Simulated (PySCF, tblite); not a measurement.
**C₄H₁₁NSeSi: geometry, infrared bands and NMR shifts**

Aim: predict the infrared bands and NMR shifts of C₄H₁₁NSeSi (`C/C=N\[Si@H](C)[Se]C`).

The runs use tblite 0.8.0 and PySCF 2.14.0, with density-fitted response routines of our own; the level of theory stands in each step. All values are computed, except where a source is named. Atoms count from 0, in the outputs and in this text.

## 1. The molecule as given

18 atoms, charge 0, multiplicity 1; geometry from: force field or distance geometry start.

Bonds of the start (Å): C0–C1 1.50, C1–N2 1.28, N2–Si3 1.74, Si3–C4 1.88, Si3–Se5 2.26, Se5–C6 1.96, C0–H7 1.10, C0–H8 1.10, C0–H9 1.13, C1–H10 1.10, Si3–H11 1.48, C4–H12 1.12, C4–H13 1.11, C4–H14 1.12, C6–H15 1.09, C6–H16 1.11, C6–H17 1.12.

## 2. Optimising the geometry with GFN2-xTB

The job: settings as JSON, then the geometry in Å.

```
{"job": {"kind": "relax", "xc": "GFN2-xTB", "basis": "xTB"}, "charge": 0, "multiplicity": 1}
C     -1.640100    -1.792200    -0.047000
C     -2.458600    -0.551100    -0.238900
N     -1.946500     0.621200    -0.242700
Si    -0.226000     0.786900    -0.049000
C      0.155800     2.607600    -0.298300
Se     1.038400    -0.362800    -1.527000
C      2.776600    -0.825500    -0.744100
H     -0.568300    -1.605600     0.143700
H     -2.085700    -2.476100     0.693900
H     -1.713700    -2.341800    -1.027000
H     -3.548700    -0.631500    -0.362100
H      0.264300     0.452700     1.305900
H     -0.477700     2.921600    -1.165900
H      1.232100     2.781700    -0.513500
H     -0.208900     3.216900     0.562000
H      3.523900    -1.049900    -1.509600
H      3.181600     0.008800    -0.133100
H      2.692700    -1.754600    -0.123800
```

The run is started by

```
OMP_NUM_THREADS=1 python probes_run.py task.json out
```

One launch serves the whole session: the jobs run in the order shown.

Output:

```text
step      E/eV     max force
  0    -598.31380    1.541
  1    -598.49812    1.362
  2    -598.59470    0.780
  3    -598.63582    0.536
  4    -598.67416    0.458
  5    -598.69996    0.467
  6    -598.72392    0.305
  7    -598.74176    0.282
  8    -598.75897    0.322
  9    -598.77694    0.472
 10    -598.79821    0.500
 11    -598.81868    0.335
 12    -598.83396    0.277
 13    -598.84549    0.305
 14    -598.85656    0.290
 15    -598.86601    0.283
 16    -598.87292    0.177
 17    -598.87819    0.222
 18    -598.88315    0.239
 19    -598.88804    0.173
 20    -598.89200    0.130
 21    -598.89480    0.124
 22    -598.89713    0.118
 23    -598.89943    0.102
 24    -598.90148    0.101
 25    -598.90312    0.099
 26    -598.90451    0.086
 27    -598.90585    0.077
 28    -598.90715    0.079
 29    -598.90824    0.077
 30    -598.90900    0.061
 31    -598.90952    0.048
 32    -598.90995    0.046
 33    -598.91037    0.049
 34    -598.91081    0.051
 35    -598.91127    0.058
 36    -598.91175    0.059
 37    -598.91227    0.054
 38    -598.91283    0.058
 39    -598.91336    0.050
 40    -598.91382    0.050
 41    -598.91420    0.049
 42    -598.91455    0.051
 43    -598.91493    0.045
 44    -598.91527    0.046
 45    -598.91552    0.044
 46    -598.91570    0.035
 47    -598.91587    0.045
 48    -598.91608    0.060
 49    -598.91632    0.057
 50    -598.91657    0.045
 51    -598.91682    0.048
 52    -598.91709    0.050
 53    -598.91740    0.070
 54    -598.91771    0.066
 55    -598.91802    0.072
 56    -598.91837    0.072
 57    -598.91876    0.062
 58    -598.91910    0.051
 59    -598.91936    0.033
 60    -598.91961    0.042
 61    -598.91992    0.054
 62    -598.92029    0.065
 63    -598.92064    0.047
 64    -598.92091    0.041
 65    -598.92120    0.046
 66    -598.92163    0.070
 67    -598.92217    0.085
 68    -598.92263    0.067
 69    -598.92289    0.034
 70    -598.92305    0.050
 71    -598.92325    0.100
 72    -598.92358    0.096
 73    -598.92463    0.091
 74    -598.92501    0.067
 75    -598.92546    0.073
 76    -598.92664    0.103
 77    -598.92758    0.064
 78    -598.92831    0.066
 79    -598.92874    0.061
 80    -598.92907    0.042
 81    -598.92995    0.066
 82    -598.93054    0.065
 83    -598.93108    0.048
 84    -598.93138    0.041
 85    -598.93157    0.041
 86    -598.93171    0.039
 87    -598.93188    0.036
 88    -598.93213    0.029
 89    -598.93241    0.033
 90    -598.93270    0.034
 91    -598.93295    0.038
 92    -598.93328    0.040
 93    -598.93374    0.045
 94    -598.93428    0.044
 95    -598.93476    0.051
 96    -598.93518    0.050
 97    -598.93554    0.052
 98    -598.93587    0.068
 99    -598.93634    0.042
100    -598.93674    0.035
101    -598.93690    0.025
102    -598.93704    0.023
103    -598.93717    0.029
104    -598.93735    0.031
105    -598.93763    0.047
106    -598.93813    0.070
107    -598.93903    0.086
108    -598.94043    0.089
109    -598.94229    0.107
110    -598.94040    0.359
111    -598.94397    0.353
112    -598.94572    0.214
113    -598.94713    0.111
114    -598.94906    0.173
115    -598.95155    0.227
116    -598.95769    0.213
117    -598.95951    0.103
118    -598.96075    0.136
119    -598.96249    0.106
120    -598.96369    0.074
121    -598.96479    0.063
122    -598.96546    0.070
123    -598.96627    0.065
124    -598.96685    0.081
125    -598.96755    0.067
126    -598.96829    0.070
127    -598.96885    0.073
128    -598.96948    0.076
129    -598.96995    0.066
130    -598.97053    0.059
131    -598.97085    0.049
132    -598.97143    0.044
133    -598.97187    0.047
134    -598.97250    0.051
135    -598.97312    0.066
136    -598.97345    0.064
137    -598.97405    0.054
138    -598.97442    0.048
139    -598.97496    0.054
140    -598.97530    0.052
141    -598.97603    0.059
142    -598.97675    0.066
143    -598.97754    0.062
144    -598.97829    0.073
145    -598.97908    0.061
146    -598.97976    0.051
147    -598.98025    0.041
148    -598.98058    0.033
149    -598.98083    0.031
150    -598.98098    0.027
151    -598.98108    0.017
152    -598.98112    0.015
153    -598.98116    0.013
154    -598.98120    0.013
155    -598.98124    0.014
156    -598.98129    0.020
157    -598.98134    0.018
158    -598.98140    0.016
159    -598.98145    0.019
160    -598.98152    0.024
161    -598.98163    0.034
162    -598.98179    0.040
163    -598.98201    0.040
164    -598.98227    0.032
165    -598.98254    0.043
166    -598.98282    0.052
167    -598.98322    0.067
168    -598.98376    0.068
169    -598.98451    0.083
170    -598.98535    0.088
171    -598.98665    0.064
172    -598.98713    0.061
173    -598.98753    0.042
174    -598.98780    0.041
175    -598.98794    0.035
176    -598.98810    0.024
177    -598.98823    0.023
178    -598.98833    0.019
179    -598.98844    0.025
180    -598.98852    0.031
181    -598.98858    0.028
182    -598.98864    0.020
183    -598.98871    0.012
184    -598.98876    0.013
185    -598.98881    0.014
186    -598.98884    0.016
187    -598.98887    0.018
188    -598.98889    0.013
189    -598.98891    0.013
190    -598.98893    0.014
191    -598.98896    0.019
192    -598.98899    0.019
193    -598.98903    0.021
194    -598.98908    0.015
195    -598.98916    0.017
196    -598.98925    0.019
197    -598.98935    0.024
198    -598.98946    0.031
199    -598.98958    0.031
200    -598.98971    0.025
201    -598.98982    0.030
202    -598.98992    0.022
203    -598.99002    0.027
204    -598.99006    0.031
205    -598.99014    0.014
206    -598.99017    0.013
207    -598.99021    0.010
208    -598.99021    0.006
```

Step by step: (not every step is listed)

| step | energy from step 0 (eV) | largest force (eV/Å) |
| --- | --- | --- |
| 0 | 0.0000 | 1.5408 |
| 1 | -0.1843 | 1.3623 |
| 2 | -0.2809 | 0.7799 |
| 3 | -0.3220 | 0.5356 |
| 4 | -0.3604 | 0.4580 |
| 5 | -0.3862 | 0.4669 |
| 6 | -0.4101 | 0.3046 |
| 7 | -0.4280 | 0.2818 |
| 8 | -0.4452 | 0.3221 |
| 27 | -0.5920 | 0.0771 |
| 46 | -0.6019 | 0.0348 |
| 65 | -0.6074 | 0.0459 |
| 84 | -0.6176 | 0.0411 |
| 103 | -0.6234 | 0.0289 |
| 122 | -0.6517 | 0.0695 |
| 141 | -0.6622 | 0.0591 |
| 160 | -0.6677 | 0.0244 |
| 179 | -0.6746 | 0.0254 |
| 198 | -0.6757 | 0.0311 |
| 203 | -0.6762 | 0.0268 |
| 204 | -0.6763 | 0.0306 |
| 205 | -0.6763 | 0.0144 |
| 206 | -0.6764 | 0.0130 |
| 207 | -0.6764 | 0.0099 |
| 208 | -0.6764 | 0.0062 |

Distances of close pairs at the start and the end, largest changes first:

| bond | before (Å) | after (Å) | change (Å) |
| --- | --- | --- | --- |
| Si3–Se5 | 2.259 | 2.305 | +0.045 |
| C0–H9 | 1.126 | 1.090 | -0.036 |
| C6–H17 | 1.120 | 1.087 | -0.034 |
| C4–H12 | 1.119 | 1.086 | -0.034 |
| C4–H14 | 1.116 | 1.084 | -0.031 |
| N2–Si3 | 1.739 | 1.710 | -0.030 |
| C1–N2 | 1.279 | 1.251 | -0.028 |
| C4–H13 | 1.111 | 1.085 | -0.026 |

The final coordinates are the input of the step that follows.

## 3. Harmonic vibrations with GFN2-xTB

The job: settings as JSON, then the geometry in Å.

```
{"job": {"kind": "ir", "xc": "GFN2-xTB", "basis": "xTB"}, "charge": 0, "multiplicity": 1}
C     -2.558667    -1.841429     0.324124
C     -2.394447    -0.732365    -0.654461
N     -1.420893     0.042743    -0.783954
Si     0.124378     0.219602    -0.074551
C      0.413883     2.091053     0.014365
Se     1.500474    -0.782161    -1.628219
C      3.152604     0.122492    -1.095604
H     -1.725734    -1.872496     1.019886
H     -3.494982    -1.722461     0.866676
H     -2.610077    -2.784344    -0.219292
H     -3.233793    -0.592705    -1.339611
H      0.467588    -0.398203     1.220517
H      0.345575     2.538930    -0.972197
H      1.393973     2.316305     0.422329
H     -0.326381     2.567109     0.647902
H      3.960280    -0.298242    -1.687760
H      3.060426     1.185901    -1.297169
H      3.337033    -0.053411    -0.039398
```

Output:

```text
mode    cm-1     km/mol
  1      25.2      3.99
  2      29.0      3.23
  3      89.5      0.59
  4      99.7      0.30
  5     111.5      0.59
  6     129.5      0.70
  7     136.7      2.07
  8     155.7      1.17
  9     164.7      0.29
 10     216.3      8.02
 11     312.1      6.44
 12     389.0     59.29
 13     527.0     17.74
 14     565.9      9.67
 15     634.6    202.46
 16     659.3    112.39
 17     720.8     67.66
 18     775.1     46.90
 19     789.6     26.88
 20     823.0    221.23
 21     845.0    154.59
 22     886.4      5.63
 23     887.4     14.51
 24     985.1      5.21
 25    1009.7      3.32
 26    1110.3     31.03
 27    1286.6     16.97
 28    1329.8      1.44
 29    1363.9     11.39
 30    1372.3     41.16
 31    1440.5      4.21
 32    1444.4      5.40
 33    1452.4      5.89
 34    1454.5     22.92
 35    1480.0      1.34
 36    1487.3      0.81
 37    1764.6    304.87
 38    2122.8    300.14
 39    2921.1     54.55
 40    3008.8      5.56
 41    3010.5      9.69
 42    3020.7     15.75
 43    3022.0      8.07
 44    3031.2     10.22
 45    3043.7     14.20
 46    3047.4     30.18
 47    3055.7     20.37
 48    3064.6     28.50
```

Which atoms move in the most intense modes:

| cm⁻¹ | km/mol | atoms |
| --- | --- | --- |
| 389 | 59.3 | Si3 38 %, N2 29 % |
| 635 | 202.5 | H11 78 % |
| 659 | 112.4 | H11 78 % |
| 721 | 67.7 | Si3 26 %, N2 24 %, C4 21 % |
| 823 | 221.2 | H14 38 %, H12 25 %, C4 15 % |
| 845 | 154.6 | H13 32 %, Si3 18 %, H12 15 %, C4 13 % |
| 1765 | 304.9 | C1 52 %, N2 46 % |
| 2123 | 300.1 | H11 97 % |

## 4. Nuclear shieldings: PBE0/pcSseg-1

Same as in step 3 but for these lines:

```diff
@@ -1,2 +1,2 @@
-{"job": {"kind": "ir", "xc": "GFN2-xTB", "basis": "xTB"}, "charge": 0, "multiplicity": 1}
+{"job": {"kind": "nmr", "xc": "PBE0", "basis": "pcSseg-1"}, "charge": 0, "multiplicity": 1}
 C     -2.558667    -1.841429     0.324124
```

With the program's defaults for keys left out, this is: GIAO PBE0/pcSseg-1 NMR shielding, non-relativistic, gas phase.

Output:

```text
coarse grid: 66776 points
cycle   1  E = -2903.8383297293  dE = -4.581e-01  |g| = 8.340e-01  |ddm| = 3.871e+00
cycle   2  E = -2903.7712801638  dE =  6.705e-02  |g| = 8.507e-01  |ddm| = 1.248e+00
cycle   3  E = -2903.8977413500  dE = -1.265e-01  |g| = 3.183e-01  |ddm| = 9.817e-01
cycle   4  E = -2903.9184278632  dE = -2.069e-02  |g| = 6.990e-02  |ddm| = 2.733e-01
cycle   5  E = -2903.9194937567  dE = -1.066e-03  |g| = 1.603e-02  |ddm| = 6.814e-02
cycle   6  E = -2903.9195600627  dE = -6.631e-05  |g| = 3.876e-03  |ddm| = 1.846e-02
cycle   7  E = -2903.9195639668  dE = -3.904e-06  |g| = 1.408e-03  |ddm| = 4.648e-03
final grid: 139920 points
cycle   8  E = -2903.9196823861  dE =  2.501e-07  |g| = 1.789e-03  |ddm| = 2.939e-03
cycle   9  E = -2903.9196817077  dE =  6.784e-07  |g| = 2.421e-03  |ddm| = 3.369e-03
cycle  10  E = -2903.9196831279  dE = -1.420e-06  |g| = 2.070e-04  |ddm| = 2.006e-03
cycle  11  E = -2903.9196831371  dE = -9.219e-09  |g| = 3.842e-05  |ddm| = 1.747e-04
cycle  12  E = -2903.9196831375  dE = -3.392e-10  |g| = 6.755e-06  |ddm| = 3.901e-05
converged SCF energy = -2903.9196831375

GIAO shielding tensors (ppm)
atom      isotropic    diamagn.    paramagn.     s11        s22        s33       span
  0 C      156.002     254.081     -98.079    134.819    146.294    186.894     52.074
  1 C        5.142     250.278    -245.136    -95.417    -15.747    126.590    222.007
  2 N     -108.755     334.394    -443.149   -420.072   -143.498    237.304    657.376
  3 Si     366.837     882.239    -515.402    310.702    383.402    406.408     95.706
  4 C      185.160     256.068     -70.908    176.061    185.820    193.599     17.538
  5 Se    2036.487    3003.929    -967.442   1802.027   1863.487   2443.947    641.920
  6 C      180.049     248.628     -68.579    168.956    178.445    192.747     23.791
  7 H       29.751      32.752      -3.001     25.884     31.194     32.175      6.291
  8 H       29.586      28.242       1.345     27.026     27.269     34.463      7.438
  9 H       29.620      28.874       0.747     26.675     28.263     33.923      7.248
 10 H       23.045      28.791      -5.746     19.985     23.968     25.182      5.198
 11 H       25.298      31.598      -6.300     22.253     23.213     30.430      8.177
 12 H       31.003      31.401      -0.397     26.636     29.111     37.263     10.627
 13 H       31.426      32.037      -0.611     26.385     30.718     37.176     10.791
 14 H       31.224      31.619      -0.396     26.791     28.028     38.851     12.060
 15 H       30.056      28.253       1.803     23.559     26.883     39.726     16.167
 16 H       29.761      30.074      -0.313     22.970     28.273     38.040     15.070
 17 H       29.878      30.514      -0.636     23.701     27.244     38.689     14.988
```

Run time: 42 s. Hardware: 1 thread of Arm Neoverse V1, shared host; peak memory 1 GiB.

Shifts follow as δ = σ(reference) − σ, with reference shieldings (ppm) from runs at the same level and on the same kind of geometry: 1H TMS 31.72, 13C TMS 186.9, 29Si TMS 349.2, 15N NH3 267.7, 77Se Me2Se 1758. The references are single molecules in the gas phase, so shifts against H2O, NH3, PH3, H3PO4 or CFCl3 are not on the usual liquid scales and can be off by tens of ppm. Atoms listed in one row are averaged.

| atoms | environment | σ (ppm) | δ (ppm) |
| --- | --- | --- | --- |
| C1 | C=N carbon | 5.1 | 181.8 |
| C0 | methyl carbon | 156.0 | 30.9 |
| C6 | methyl carbon bonded to Se | 180.0 | 6.9 |
| C4 | methyl carbon bonded to Si | 185.2 | 1.8 |
| H10 | hydrogen on a C=N carbon | 23.04 | 8.67 |
| H11 | hydrogen on a silicon bonded to C, N, Se | 25.30 | 6.42 |
| H7, H8, H9 | hydrogen on a methyl carbon | 29.65 | 2.06 |
| H15, H16, H17 | hydrogen on a methyl carbon bonded to Se | 29.90 | 1.82 |
| H12, H13, H14 | hydrogen on a methyl carbon bonded to Si | 31.22 | 0.50 |
| N2 | imine nitrogen | -108.8 | 376.5 |
| Si3 | silicon bonded to C, N, Se, H | 366.8 | -17.7 |
| Se5 | selenium bonded to C, Si | 2036 | -278 |

Charges from the same density, by scheme (e):

| atoms | Mulliken | IAO | Hirshfeld | ESP fit |
| --- | --- | --- | --- | --- |
| C0 | -0.28 | -0.46 | -0.12 | -0.49 |
| C1 | 0.08 | 0.09 | 0.08 | 0.69 |
| N2 | -0.57 | -0.55 | -0.24 | -0.76 |
| Si3 | 0.86 | 0.90 | 0.34 | 0.72 |
| C4 | -0.62 | -0.72 | -0.22 | -0.52 |
| Se5 | -0.42 | -0.13 | -0.08 | -0.24 |
| C6 | -0.36 | -0.53 | -0.13 | -0.55 |

Mayer bond orders: C0–C1 1.04, C1–N2 1.92, N2–Si3 1.01, Si3–C4 0.95, Si3–Se5 0.90, Se5–C6 1.02.

## 5. Results

| quantity | value |
| --- | --- |
| strongest single infrared mode (GFN2-xTB) | 1765 cm⁻¹, 305 km/mol |
| zero-point energy (GFN2-xTB) | 87.6 kcal/mol |
| 13C shifts against TMS (PBE0/pcSseg-1) | 181.8, 30.9, 6.9, 1.8 ppm |
| 1H shifts against TMS (PBE0/pcSseg-1, means over atoms taken as alike) | 8.67, 6.42, 2.06, 1.82, 0.50 ppm |
| 15N shifts against NH3 (PBE0/pcSseg-1) | 376.5 ppm |
| 29Si shifts against TMS (PBE0/pcSseg-1) | -17.7 ppm |
| 77Se shifts against Me2Se (PBE0/pcSseg-1) | -278 ppm |

The optimisation took 208 steps and gained 0.676 eV; among the close pairs (by a distance rule), Si3–Se5 changed most, from 2.259 to 2.305 Å. All 48 modes are real, so the xTB geometry is a minimum. The strongest single mode, at 1765 cm⁻¹, moves mainly C1 and N2. Unscaled tight-binding wavenumbers are off by several per cent, some by more. Its intensities can rank the bands wrongly. Spin-orbit coupling is left out, which matters for shieldings and couplings at and beside the heavy atoms.
